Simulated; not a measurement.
**B on a two-dimensional sheet of SiGe of the honeycomb type: an adsorbate along a line and in height**

Method: DFT PBE+D3(BJ), scalar-relativistic, plane waves, PAW.

## Step 1: The structure to begin with

Symmetry: P3m1, No. 156, trigonal system. Conventional cell: a = 3.921 Å, b = 3.921 Å, c = 28.000 Å, α = 90.00°, β = 90.00°, γ = 120.00°. Si (site symmetry 3m) has 3 Ge at 2.34 Å as nearest neighbours. Ge (site symmetry 3m) has 3 Si at 2.34 Å as nearest neighbours.

As a file:

```cif
data_structure
_symmetry_space_group_name_H-M 'P3m1'
_symmetry_Int_Tables_number 156
_cell_length_a 3.9206
_cell_length_b 3.9206
_cell_length_c 28.0000
_cell_angle_alpha 90.000
_cell_angle_beta 90.000
_cell_angle_gamma 120.000
_cell_volume 372.72
loop_
_atom_site_label
_atom_site_type_symbol
_atom_site_symmetry_multiplicity
_atom_site_Wyckoff_symbol
_atom_site_fract_x
_atom_site_fract_y
_atom_site_fract_z
_atom_site_occupancy
Si1 Si 1 b 0.33333 0.66667 0.51050 1
Ge1 Ge 1 c 0.66667 0.33333 0.48950 1
```

This sheet was relaxed beforehand with the same method; its gap on the mesh is 0.01 eV.

## Step 3: The grid

Atoms count from 1 in the order of the input.

B is moved along a line over the surface and along the normal, above a rigid substrate.

First coordinate, position of B3 along the first surface vector, from above Si1: 6 values from 0.00 to 3.27 Å, periodic. Second coordinate, height of B3 above the plane of Si1: 8 values from 0.67 to 3.71 Å.

Nothing else is relaxed. Points are written as (first, second).

(The set-up runs are not shown.)

## Step 4: The run at (0.65 Å, 1.39 Å)

Contents of input.yaml:

```yaml
crystal:
  lattice:
    - [3.9205603917, 0.0, 0.0]
    - [-1.9602801958, 3.3953048963, 0.0]
    - [0.0, 0.0, 17.5882210119]
  atoms:
    - { symbol: Si, position: [0.3333333333, 0.6666666667, 0.260868965] }
    - { symbol: Ge, position: [0.6666666667, 0.3333333333, 0.2274249338] }
    - { symbol: B, position: [0.5, 0.6666666667, 0.3398991295], spin: 1.0 }
basis:
  ecutwfc: 420
kpoints:
  mp_grid: { grid: [9, 9, 1] }
hamiltonian:
  xc: pbe
  dispersion: d3bj
scf:
  occupations: { method: gaussian, width: 0.1 }
output:
  forces: true
  eigenvalues: true
  populations: true
magnetization:
  spin_polarized: true
efield:
  axis: 3
  dipole_correction: true
  ramp_width: 0.04
```

Run with:

```bash
$ dft run input.yaml --threads 1 --pin off --max-ram 3072MiB --backend cpu --events-out ev --progress --plain --runs-dir out
```

Q: Estimate wall time and peak memory on 1 thread of Arm Neoverse V2, shared host.

About 40 s, with a peak of 0.58 GiB.
